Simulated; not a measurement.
# k/cubic: the cell at several levels of theory, part 2 of 3

The system is k/cubic, cubic fluorite host, a generated structure that needn't be the ground state.

Plane waves. The steps go on from the part before.

**3. Relaxing with r2SCAN**

Start: the result of step 2.

Contents of input.yaml:

```yaml
crystal:
  lattice:
    - [3.5529187852, -5.0369289333, 0.0]
    - [3.5529187852, 5.0369289333, 0.0]
    - [0.0, 0.0, 3.5703645017]
  atoms:
    - { symbol: Hf, position: [0.0, 0.5, 0.0] }
    - { symbol: O, position: [0.3667138922, 0.1201601144, 0.5] }
    - { symbol: O, position: [0.1201601144, 0.3667138922, 0.5] }
    - { symbol: Hf, position: [0.5, 0.5, 0.5] }
    - { symbol: O, position: [0.8800434226, 0.1199565774, 0.0] }
    - { symbol: O, position: [0.6257741627, 0.3742258373, 0.0] }
    - { symbol: Ti, position: [0.0, 0.0, 0.5] }
    - { symbol: O, position: [0.3742258373, 0.6257741627, 0.0] }
    - { symbol: O, position: [0.1199565774, 0.8800434226, 0.0] }
    - { symbol: Hf, position: [0.5, 0.0, 0.0] }
    - { symbol: O, position: [0.8798398856, 0.6332861078, 0.5] }
    - { symbol: O, position: [0.6332861078, 0.8798398856, 0.5] }
kpoints:
  mp_grid: { grid: [4, 4, 6] }
hamiltonian:
  xc: r2scan
scf:
  occupations: { method: fermi_dirac, width: 0.02 }
relax:
  f_tol: 0.005
  cell: {}
output:
  write_density: true
  write_potential: true
  elf: true
  volumetric_format: npy
```

What it wrote:

```text
Engine: dft, x86_64-unknown-linux-gnu
Pseudopotentials: kind: paw
Pseudopotential: Hf, paw, valence charge 26, recommended cutoff 500 eV (meta_gga), Hf.paw
Pseudopotential: O, paw, valence charge 6, recommended cutoff 500 eV (meta_gga), O.paw
Pseudopotential: Ti, paw, valence charge 12, recommended cutoff 500 eV (meta_gga), Ti.paw
Functional definition: r2SCAN
  parameter k0 = 0.174
  parameter k1 = 0.065
  parameter a1 = 4.9479
  exchange = r2scan_x(k0 = k0, k1 = k1, a1 = a1)
  correlation = r2scan_c
Crystal: 12 atoms, lattice volume = 127.789 Å³
Basis set: ecut = 500 eV, 3251 PW (Γ), exchange–correlation on 180×180×108 points (64 copies of the dense FFT grid, shifted against one another)
Bands: 83, of which v1, the nominal top of the filled ones, is band 69 counted from 1 (68 counted from 0)
Symmetry: 8 space group operations
Space group: Cmmm (ITA 65), of the structure as read, at distance tolerance 5.0e-5 Å
k-points: 28 of 96
Non-local potential: Hf, projectors of the file, l = 0: 3, l = 1: 2, l = 2: 2, l = 3: 3
Non-local potential: O, projectors of the file, l = 0: 2, l = 1: 2, l = 2: 1
Non-local potential: Ti, projectors of the file, l = 0: 3, l = 1: 2, l = 2: 3, l = 3: 1
PAW form: soft (Blöchl's): semilocal exchange-correlation on the pseudo side does not see the compensation charge
PAW frozen core: Hf, regenerated for the run's functional (the file was generated under x = pbe(κ = 0.804, μ = 0.2195149727645171), c = pbe(β = 0.06672455060314922))
PAW frozen core: O, regenerated for the run's functional (the file was generated under x = pbe(κ = 0.804, μ = 0.2195149727645171), c = pbe(β = 0.06672455060314922))
PAW frozen core: Ti, regenerated for the run's functional (the file was generated under x = pbe(κ = 0.804, μ = 0.2195149727645171), c = pbe(β = 0.06672455060314922))
PAW one-centre angular grid: Hf, 974 points (default); XC on 160 Gauss nodes
PAW one-centre angular grid: O, 302 points (default); XC on 160 Gauss nodes
PAW one-centre angular grid: Ti, 590 points (default); XC on 160 Gauss nodes
Initial density: superposition of atomic densities (neutral atoms: chi_scale 0, normalization atom), corrected by the library's trained network
Initial wavefunctions: pseudopotential atomic-orbital guess
Functional: x = r2scan, c = r2scan; τ floored in thin density (d = 2e-4 eV/Å³)
SCF iter   1: F=—  HF=-54273.490756 eV  |F-HF|=—  |Δ(HF+E_count)|=         —  Δρ=1.77e-2  dr2=4.74e-1  dr2_τ=8.56e-1  ethr=1.77e-3  ⟨swp⟩=5.9  Hψ=7323  notcnv=0  defer=84
preconditioner: auto → Resta (q_TF=auto, 2.763 Å⁻¹)  ε∞=5.2  [insulator: Δε(μ)=2.509 eV  Ē_g=18.177 eV  σ=0.020 eV  W_gap=1.00  n_scr=48 (ndim 8)  ℏωp=37.5 eV  f_vac=0.054  D(μ)=0.00/eV (n_scr^D=0)  ε∞_Penn≈5.2]
SCF iter   2: F=—  HF=-54273.706724 eV  |F-HF|=—  |Δ(HF+E_count)|=   2.16e-1  Δρ=7.76e-3  dr2=6.10e-2  dr2_τ=1.90e-2  ethr=3.44e-4  ⟨swp⟩=3.0  Hψ=4809  notcnv=0  defer=252
SCF iter   3: F=—  HF=-54273.703151 eV  |F-HF|=—  |Δ(HF+E_count)|=   3.57e-3  Δρ=3.98e-3  dr2=1.41e-2  dr2_τ=1.49e-3  ethr=4.42e-5  ⟨swp⟩=2.9  Hψ=4098  notcnv=0  defer=252
SCF iter   4: F=—  HF=-54273.703250 eV  |F-HF|=—  |Δ(HF+E_count)|=   9.90e-5  Δρ=1.63e-3  dr2=2.58e-3  dr2_τ=4.05e-4  ethr=1.02e-5  ⟨swp⟩=2.0  Hψ=3006  notcnv=0  defer=252
SCF iter   5: F=—  HF=-54273.703387 eV  |F-HF|=—  |Δ(HF+E_count)|=   1.36e-4  Δρ=2.75e-4  dr2=7.68e-5  dr2_τ=1.63e-5  ethr=1.87e-6  ⟨swp⟩=2.0  Hψ=3659  notcnv=0  defer=252
SCF iter   6: F=—  HF=-54273.703279 eV  |F-HF|=—  |Δ(HF+E_count)|=   1.08e-4  Δρ=1.59e-4  dr2=2.82e-5  dr2_τ=2.72e-6  ethr=5.57e-8  ⟨swp⟩=2.0  Hψ=4026  notcnv=0  defer=252
SCF iter   7: F=—  HF=-54273.703286 eV  |F-HF|=—  |Δ(HF+E_count)|=   7.23e-6  Δρ=5.79e-5  dr2=5.78e-6  dr2_τ=4.20e-7  ethr=2.05e-8  ⟨swp⟩=3.0  Hψ=4142  notcnv=0  defer=252
SCF iter   8: F=—  HF=-54273.703285 eV  |F-HF|=—  |Δ(HF+E_count)|=   4.03e-7  Δρ=2.33e-5  dr2=9.41e-7  dr2_τ=5.10e-8  ethr=4.19e-9  ⟨swp⟩=2.0  Hψ=3890  notcnv=0  defer=252
SCF iter   9: F=—  HF=-54273.703285 eV  |F-HF|=—  |Δ(HF+E_count)|=   2.51e-8  Δρ=1.65e-5  dr2=2.87e-7  dr2_τ=4.15e-8  ethr=6.82e-10  ⟨swp⟩=2.0  Hψ=3548  notcnv=0  defer=252
SCF iter  10: F=-54273.703285 eV  HF=-54273.703285 eV  |F-HF|=3.09e-9  |Δ(HF+E_count)|=   5.71e-8  Δρ=2.80e-6  dr2=1.02e-8  dr2_τ=2.52e-9  ethr=7.25e-11  ⟨swp⟩=9.0  Hψ=16291  notcnv=0
SCF 1 converged in 10 iterations: F = -54273.703285 eV  dr2 = 1.02e-8
relax step   1: F+E_penalty+E_count = -54273.70328533 eV  Δ(F+E_penalty+E_count) = +0.000e0 eV  max|allowed force component| = 4.663e-2 eV/Å  Δτ_max = 0.0000 Å  P = -5.961 GPa  Ω = 127.789 Å³  (10 SCF iters, dr2 threshold 1.00e-7 eV, accepted)
Crystal: 12 atoms, lattice volume = 124.473 Å³
Basis set: ecut = 500 eV, 3143 PW (Γ), exchange–correlation on 180×180×108 points (64 copies of the dense FFT grid, shifted against one another)
Initial density: handed on by an earlier stage of this run
Initial wavefunctions: those handed on with the density
iter 1 solved again at ethr=2.59e-5 eV; its pass at ethr=3.10e-3 eV (dr2=3.57e-2 eV) is discarded
SCF iter   1: F=—  HF=-54273.702232 eV  |F-HF|=—  |Δ(HF+E_count)|=         —  Δρ=4.37e-3  dr2=3.67e-2  dr2_τ=8.47e-2  ethr=2.59e-5  ⟨swp⟩=4.6  Hψ=9124  notcnv=0  defer=1
preconditioner: auto → Resta (q_TF=auto, 2.776 Å⁻¹)  ε∞=5.4  [insulator: Δε(μ)=2.154 eV  Ē_g=18.076 eV  σ=0.020 eV  W_gap=1.00  n_scr=48 (ndim 8)  ℏωp=37.9 eV  f_vac=0.053  D(μ)=0.00/eV (n_scr^D=0)  ε∞_Penn≈5.4]
SCF iter   2: F=—  HF=-54273.759570 eV  |F-HF|=—  |Δ(HF+E_count)|=   5.73e-2  Δρ=1.98e-3  dr2=5.74e-3  dr2_τ=7.36e-4  ethr=2.59e-5  ⟨swp⟩=3.5  Hψ=4942  notcnv=0  defer=1
SCF iter   3: F=—  HF=-54273.758244 eV  |F-HF|=—  |Δ(HF+E_count)|=   1.33e-3  Δρ=1.08e-3  dr2=2.27e-3  dr2_τ=9.08e-5  ethr=4.16e-6  ⟨swp⟩=2.3  Hψ=4528  notcnv=0
SCF iter   4: F=—  HF=-54273.758206 eV  |F-HF|=—  |Δ(HF+E_count)|=   3.78e-5  Δρ=3.82e-4  dr2=2.02e-4  dr2_τ=2.90e-5  ethr=1.64e-6  ⟨swp⟩=2.2  Hψ=3942  notcnv=0
SCF iter   5: F=—  HF=-54273.758117 eV  |F-HF|=—  |Δ(HF+E_count)|=   8.87e-5  Δρ=1.82e-4  dr2=3.93e-5  dr2_τ=6.01e-6  ethr=1.46e-7  ⟨swp⟩=2.0  Hψ=4309  notcnv=0
SCF iter   6: F=—  HF=-54273.758125 eV  |F-HF|=—  |Δ(HF+E_count)|=   7.99e-6  Δρ=7.34e-5  dr2=5.37e-6  dr2_τ=1.21e-6  ethr=2.85e-8  ⟨swp⟩=2.0  Hψ=3741  notcnv=0
SCF iter   7: F=—  HF=-54273.758124 eV  |F-HF|=—  |Δ(HF+E_count)|=   9.21e-7  Δρ=2.74e-5  dr2=9.92e-7  dr2_τ=8.81e-8  ethr=8.70e-10  ⟨swp⟩=10.1  Hψ=22270  notcnv=0
SCF iter   8: F=-54273.758123 eV  HF=-54273.758123 eV  |F-HF|=7.34e-8  |Δ(HF+E_count)|=   1.17e-6  Δρ=1.13e-5  dr2=1.33e-7  dr2_τ=2.32e-8  ethr=7.19e-10  ⟨swp⟩=8.1  Hψ=18179  notcnv=0
SCF 2 converged in 8 iterations: F = -54273.758123 eV  dr2 = 1.33e-7
relax step   2: F+E_penalty+E_count = -54273.75812316 eV  Δ(F+E_penalty+E_count) = -5.484e-2 eV  max|allowed force component| = 1.286e-1 eV/Å  Δτ_max = 0.0047 Å  P = +0.926 GPa  Ω = 124.473 Å³  energy of the carried Pulay correction = +2.045e-3 eV  (8 SCF iters, dr2 threshold 1.20e-6 eV, accepted)
Crystal: 12 atoms, lattice volume = 124.863 Å³
Basis set: ecut = 500 eV, 3171 PW (Γ), exchange–correlation on 180×180×108 points (64 copies of the dense FFT grid, shifted against one another)
iter 1 solved again at ethr=9.95e-7 eV; its pass at ethr=3.10e-3 eV (dr2=1.37e-3 eV) is discarded
SCF iter   1: F=—  HF=-54273.758914 eV  |F-HF|=—  |Δ(HF+E_count)|=         —  Δρ=7.64e-4  dr2=1.30e-3  dr2_τ=8.82e-3  ethr=9.95e-7  ⟨swp⟩=2.1  Hψ=9351  notcnv=0
preconditioner: auto → Resta (q_TF=auto, 2.774 Å⁻¹)  ε∞=5.4  [insulator: Δε(μ)=2.042 eV  Ē_g=18.005 eV  σ=0.020 eV  W_gap=1.00  n_scr=48 (ndim 8)  ℏωp=37.9 eV  f_vac=0.057  D(μ)=0.00/eV (n_scr^D=0)  ε∞_Penn≈5.4]
SCF iter   2: F=—  HF=-54273.760754 eV  |F-HF|=—  |Δ(HF+E_count)|=   1.84e-3  Δρ=3.55e-4  dr2=1.71e-4  dr2_τ=2.24e-5  ethr=9.41e-7  ⟨swp⟩=2.0  Hψ=4350  notcnv=0
SCF iter   3: F=—  HF=-54273.760610 eV  |F-HF|=—  |Δ(HF+E_count)|=   1.44e-4  Δρ=1.90e-4  dr2=6.84e-5  dr2_τ=3.25e-6  ethr=1.24e-7  ⟨swp⟩=2.0  Hψ=4264  notcnv=0
SCF iter   4: F=—  HF=-54273.760597 eV  |F-HF|=—  |Δ(HF+E_count)|=   1.31e-5  Δρ=7.07e-5  dr2=6.89e-6  dr2_τ=1.19e-6  ethr=4.96e-8  ⟨swp⟩=2.0  Hψ=3672  notcnv=0
SCF iter   5: F=-54273.760597 eV  HF=-54273.760597 eV  |F-HF|=1.04e-7  |Δ(HF+E_count)|=   4.13e-7  Δρ=2.91e-5  dr2=1.04e-6  dr2_τ=1.14e-7  ethr=8.70e-10  ⟨swp⟩=7.1  Hψ=17619  notcnv=0
SCF 3 converged in 5 iterations: F = -54273.760597 eV  dr2 = 1.04e-6
relax step   3: F+E_penalty+E_count = -54273.76059699 eV  Δ(F+E_penalty+E_count) = -2.474e-3 eV  max|allowed force component| = 2.448e-2 eV/Å  Δτ_max = 0.0056 Å  P = -0.016 GPa  Ω = 124.863 Å³  energy of the carried Pulay correction = +1.802e-3 eV  (5 SCF iters, dr2 threshold 1.20e-6 eV, accepted)
[... 9 lines left out ...]
relax step   4: F+E_penalty+E_count = -54273.76065344 eV  Δ(F+E_penalty+E_count) = -5.645e-5 eV  max|allowed force component| = 3.684e-3 eV/Å  Δτ_max = 0.0010 Å  P = -0.020 GPa  Ω = 124.868 Å³  energy of the carried Pulay correction = +1.798e-3 eV  (5 SCF iters, dr2 threshold 3.75e-8 eV, accepted)
Initial wavefunctions: pseudopotential atomic-orbital guess (no wavefunctions were taken with the density)
iter 1 solved again at ethr=3.63e-8 eV; its pass at ethr=3.10e-3 eV (dr2=5.00e-5 eV) is discarded
SCF iter   1: F=—  HF=-54273.758504 eV  |F-HF|=—  |Δ(HF+E_count)|=         —  Δρ=7.78e-5  dr2=7.36e-7  dr2_τ=3.43e-6  ethr=3.63e-8  ⟨swp⟩=4.0  Hψ=14589  notcnv=0
SCF iter   2: F=—  HF=-54273.758776 eV  |F-HF|=—  |Δ(HF+E_count)|=   2.72e-4  Δρ=4.11e-5  dr2=2.20e-7  dr2_τ=2.57e-7  ethr=5.33e-10  ⟨swp⟩=2.1  Hψ=4122  notcnv=0
SCF iter   3: F=—  HF=-54273.758776 eV  |F-HF|=—  |Δ(HF+E_count)|=   4.08e-7  Δρ=6.62e-6  dr2=8.84e-9  dr2_τ=8.54e-9  ethr=1.60e-10  ⟨swp⟩=2.0  Hψ=3808  notcnv=0
SCF iter   4: F=—  HF=-54273.758776 eV  |F-HF|=—  |Δ(HF+E_count)|=  6.55e-11  Δρ=1.32e-6  dr2=2.16e-9  dr2_τ=3.54e-10  ethr=6.41e-12  ⟨swp⟩=2.0  Hψ=4256  notcnv=0
SCF iter   5: F=—  HF=-54273.758776 eV  |F-HF|=—  |Δ(HF+E_count)|=  5.82e-11  Δρ=5.97e-7  dr2=5.79e-10  dr2_τ=2.67e-11  ethr=1.57e-12  ⟨swp⟩=2.0  Hψ=3502  notcnv=0
SCF iter   6: F=-54273.758776 eV  HF=-54273.758776 eV  |F-HF|=5.09e-11  |Δ(HF+E_count)|=  1.09e-10  Δρ=2.50e-7  dr2=9.03e-11  dr2_τ=1.25e-11  ethr=1.00e-12  ⟨swp⟩=5.0  Hψ=12870  notcnv=0
SCF 5 converged in 6 iterations: F = -54273.758776 eV  dr2 = 9.03e-11
relax step   5: F+E_penalty+E_count = -54273.75877618 eV  Δ(F+E_penalty+E_count) = +1.877e-3 eV  max|allowed force component| = 3.677e-3 eV/Å  Δτ_max = 0.0000 Å  P = -0.006 GPa  Ω = 124.868 Å³  stress off target by 3.29e-2 GPa  SCF on the basis re-selected at this cell (its energy is not comparable with the rows above)  (6 SCF iters)
basis re-selected at this cell: Δ(F+E_penalty+E_count) = +1.877e-3 eV, ΔP = +0.014 GPa vs the last step (what re-selecting the basis moved, of the pressure what is left beyond the Pulay correction that the steps carried, after the strain that the cell walked since its last selection, with what the two solves' SCF thresholds leave and, on support functions, any second-order correction that the steps lacked; it is no measure of the basis error at this ecutwfc). This SCF's stress stands 3.29e-2 GPa from its target on what of the cell is left free (relax.cell.stress_tol is 5.00e-2 GPa) and its largest allowed force component is 3.68e-3 eV/Å (relax.f_tol is 5.00e-3 eV/Å): within both
SCF converged after 6 iterations
Free energy (F): -54273.758776 eV
Harris-Foulkes:  -54273.758776 eV  (|F-HF|=5.09e-11)
Internal energy: -54273.758776 eV  (E = F + TS)
E sigma→0 (E₀):  -54273.758776 eV
Fermi energy:    16.027429 eV
--- Per-component energies (eV) ---
  E_band       = -102.837227
  E_kinetic    = 2951.661480
  E_local      = -19156.456815  (includes V_loc(G=0)·N_el)
  E_nonlocal   = -3360.604704
  E_hartree    = 8709.120297
  E_xc         = -1535.759965
  E_vxc        = -1863.661294  (∫ρ·V_xc dr)
  E_paw        = -23187.251427  (= ΣΔE_a)
  E_vpaw       = 3802.812342  (= ΣTr[D̂ρ^β])
  E_aug_tail   = 0.008497  (compensation charges beyond the density's cutoff)
  E_vtau       = 105.162464  (kinetic-family band-sum trace: ∫τ·v_τ [+ j·A + Jᵃ·Aᵃ] dr)
  E_ewald      = -18694.931721
  E_core_change = 0.455581  (= ΣΔE_core)
  E_smearing   = -0.000000  (= −TS)
  E_closure    = 0.000000  (closes the sum)
  Σ components = -54273.758776   (vs F -54273.758776, Δ=0.00e0)
--- Forces (eV/Å), atoms counted from 1 ---
  atom   1  Hf    -0.00000000     0.00000000     0.00000000
  atom   2  O      0.00074115     0.00272730     0.00000000
  atom   3  O      0.00074115    -0.00272730     0.00000000
  atom   4  Hf    -0.00000000     0.00000000     0.00000000
  atom   5  O      0.00000000    -0.00059390     0.00000000
  atom   6  O     -0.00000000     0.00367718     0.00000000
  atom   7  Ti    -0.00000000     0.00000000    -0.00000000
  atom   8  O      0.00000000    -0.00367718    -0.00000000
  atom   9  O     -0.00000000     0.00059390    -0.00000000
  atom  10  Hf    -0.00000000    -0.00000000    -0.00000000
  atom  11  O     -0.00074115     0.00272730    -0.00000000
  atom  12  O     -0.00074115    -0.00272730    -0.00000000
  max |Σ_I F_I| component: 8.84e-29 eV/Å
--- Stress (GPa, compression-positive) ---
       -0.025090      -0.000000      -0.000000
        0.000000       0.032939      -0.000000
       -0.000000      -0.000000      -0.025465
  P = ⅓ Tr σ = -0.0059 GPa (-0.059 kbar)
--- Band table (eV; the first three rows and the last of 28) ---
  k-point 0: bands = ["-47.8986", "-47.6484", "-47.6423", "-44.8934", "-20.0111", "-20.0071", "-19.9023", "-16.2250", "-16.0228", "-15.8480", "-15.8244", "-15.6573", "-15.6318", "-15.5827", "-15.5814", "-15.5792", "-5.1320", "-3.9528", "-3.7544", "-3.1244", "-3.0120", "-2.8622", "-2.7891", "-1.9081", "3.7400", "3.7558", "3.7578", "3.7734", "3.7767", "3.7831", "3.7969", "3.9923", "3.9969", "4.0048", "4.0062", "4.0179", "4.0250", "4.0330", "4.0347", "4.0373", "4.0428", "4.0431", "4.0444", "4.0532", "4.1551", "8.1412", "9.2085", "9.2205", "9.2386", "10.3590", "10.3639", "10.3820", "10.4079", "11.0595", "11.0857", "11.7395", "11.7906", "11.8921", "11.9907", "12.6939", "12.8662", "12.8666", "12.9911", "13.2121", "13.2538", "14.2475", "14.2660", "14.2735", "14.9904", "17.0489", "17.0931", "18.6617", "18.8532", "18.9792", "19.2566", "19.4827", "19.8085", "20.3614", "20.6922", "20.9372", "21.7392", "22.5106", "23.2022"]
  k-point 1: bands = ["-47.8971", "-47.6470", "-47.6409", "-44.8924", "-20.0096", "-20.0019", "-19.9245", "-16.1790", "-15.9995", "-15.9247", "-15.8236", "-15.6681", "-15.6649", "-15.6563", "-15.6364", "-15.5764", "-4.8831", "-3.8010", "-3.5631", "-3.1115", "-3.0799", "-2.9570", "-2.8465", "-2.0665", "3.7472", "3.7556", "3.7609", "3.7728", "3.7753", "3.7755", "3.7876", "3.9928", "4.0016", "4.0079", "4.0142", "4.0178", "4.0198", "4.0293", "4.0311", "4.0350", "4.0366", "4.0391", "4.0449", "4.0476", "4.1174", "8.4491", "9.3609", "9.4413", "9.6579", "10.0004", "10.0591", "10.4597", "10.5739", "10.7879", "11.0931", "11.1464", "11.1648", "12.4742", "12.6717", "12.7543", "12.8128", "12.8572", "13.1053", "13.3910", "13.4972", "13.6396", "13.7475", "14.2837", "14.8505", "17.1855", "17.3138", "18.7075", "18.8884", "18.8989", "19.5672", "19.7214", "20.0112", "20.5747", "20.6237", "20.6518", "22.3734", "22.5846", "23.2454"]
  k-point 2: bands = ["-47.8939", "-47.6442", "-47.6379", "-44.8903", "-20.0067", "-19.9915", "-19.9685", "-16.0736", "-16.0637", "-15.9492", "-15.8435", "-15.8230", "-15.8056", "-15.6909", "-15.6504", "-15.5653", "-4.2933", "-3.5175", "-3.2340", "-3.1757", "-3.1644", "-3.1433", "-2.9395", "-2.3662", "3.7495", "3.7569", "3.7647", "3.7656", "3.7708", "3.7754", "3.7810", "3.9909", "3.9956", "4.0136", "4.0154", "4.0170", "4.0174", "4.0231", "4.0243", "4.0337", "4.0340", "4.0392", "4.0433", "4.0463", "4.0668", "9.1553", "9.4735", "9.5663", "9.6888", "9.7315", "9.8247", "10.1676", "10.5164", "11.1152", "11.3739", "11.4354", "11.6100", "12.0382", "12.1668", "12.2673", "12.3641", "12.6955", "13.3957", "13.4280", "13.6851", "14.0574", "14.1236", "14.2419", "14.3976", "17.2373", "17.6196", "18.7133", "18.7933", "18.9813", "19.8807", "20.1033", "20.2044", "20.3332", "20.6396", "20.8144", "22.7837", "22.8129", "23.0710"]
  k-point 27: bands = ["-47.8924", "-47.6428", "-47.6365", "-44.8893", "-20.0063", "-19.9921", "-19.9875", "-16.2679", "-16.0782", "-16.0441", "-15.8143", "-15.7638", "-15.7476", "-15.6584", "-15.6561", "-15.5585", "-4.0203", "-3.8248", "-3.2493", "-3.0646", "-3.0171", "-2.9748", "-2.7950", "-2.7174", "3.7429", "3.7535", "3.7642", "3.7666", "3.7703", "3.7822", "3.7837", "3.9892", "3.9997", "4.0122", "4.0143", "4.0145", "4.0162", "4.0184", "4.0232", "4.0350", "4.0414", "4.0423", "4.0466", "4.0489", "4.0506", "8.1294", "8.1613", "10.3239", "10.3244", "10.3580", "10.3829", "10.9199", "11.0746", "11.0766", "11.2407", "11.7057", "11.7703", "11.9260", "11.9900", "12.7884", "12.8571", "12.9071", "12.9596", "13.1275", "13.1959", "13.2702", "13.3375", "14.9821", "14.9853", "17.1860", "17.3326", "18.3178", "18.6131", "18.9057", "19.3688", "19.4408", "20.2490", "20.6213", "20.6232", "20.8912", "22.3792", "22.9352", "22.9801"]
--- Relaxed structure (4 steps of the walk, 4 accepted, 1 SCFs on fresh bases) ---
  F+E_penalty+E_count = -54273.75877618 eV   max|allowed force component| = 3.677e-3 eV/Å   (the final SCF, on the basis selected at the relaxed cell)
  cell:  # Å, volume = 124.8680 Å³
    - [3.526098000919183, -4.998020254968629, 0.0]
    - [3.526098000919183, 4.998020254968629, 0.0]
    - [0.0, 0.0, 3.542653038798175]
  atoms:
    - { symbol: Hf, position: [0.0, 0.5, 0.0] }
    - { symbol: O, position: [0.36663838075474453, 0.12013065984410791, 0.5000000000000001] }
    - { symbol: O, position: [0.12013065984410791, 0.36663838075474453, 0.5000000000000001] }
    - { symbol: Hf, position: [0.5, 0.5, 0.5000000000000001] }
    - { symbol: O, position: [0.88007617759008, 0.11992382240991994, 0.0] }
    - { symbol: O, position: [0.6258037046745826, 0.37419629532541737, 0.0] }
    - { symbol: Ti, position: [-7.175021306585194e-21, 7.175021306585411e-21, 0.5000000000000001] }
    - { symbol: O, position: [0.37419629532541737, 0.6258037046745826, 0.0] }
    - { symbol: O, position: [0.11992382240991994, 0.88007617759008, 0.0] }
    - { symbol: Hf, position: [0.5, 0.0, 0.0] }
    - { symbol: O, position: [0.8798693401558921, 0.6333616192452556, 0.5000000000000001] }
    - { symbol: O, position: [0.6333616192452556, 0.8798693401558921, 0.5000000000000001] }
```

Wall time 17 s (1 × NVIDIA H100 80GB HBM3 with 2 threads of AMD EPYC 7R13 (Zen 3), shared host); peak host memory 1.2 GiB.

The steps:

```
step  energy change (meV/atom)  largest force (eV/Å)  pressure (GPa)  volume (Å³/atom)
   1                       0.0                0.0466           -5.96            10.649
   2                      -4.6                0.1286            0.93            10.373
   3                      -4.8                0.0245           -0.02            10.405
   4                      -4.8                0.0037           -0.02            10.406
   5                      -4.6                0.0037           -0.01            10.406
```

Step 5 solves the same cell on a plane-wave basis chosen anew, so the energy can jump there without a move.

The table lists every geometry solved, with passes on a fresh basis, whose energies don't compare exactly with the rows above.

|  | before | after | change |
| --- | --- | --- | --- |
| a (Å) | 7.106 | 7.052 | -0.75 % |
| b (Å) | 10.074 | 9.996 | -0.77 % |
| c (Å) | 3.570 | 3.543 | -0.78 % |
| volume (Å³/atom) | 10.649 | 10.406 | -2.29 % |
| shortest distance (Å) | 2.129 | 2.113 | -0.78 % |
| space group | Cmmm | Cmmm | same |

[end of part 2 of 3]
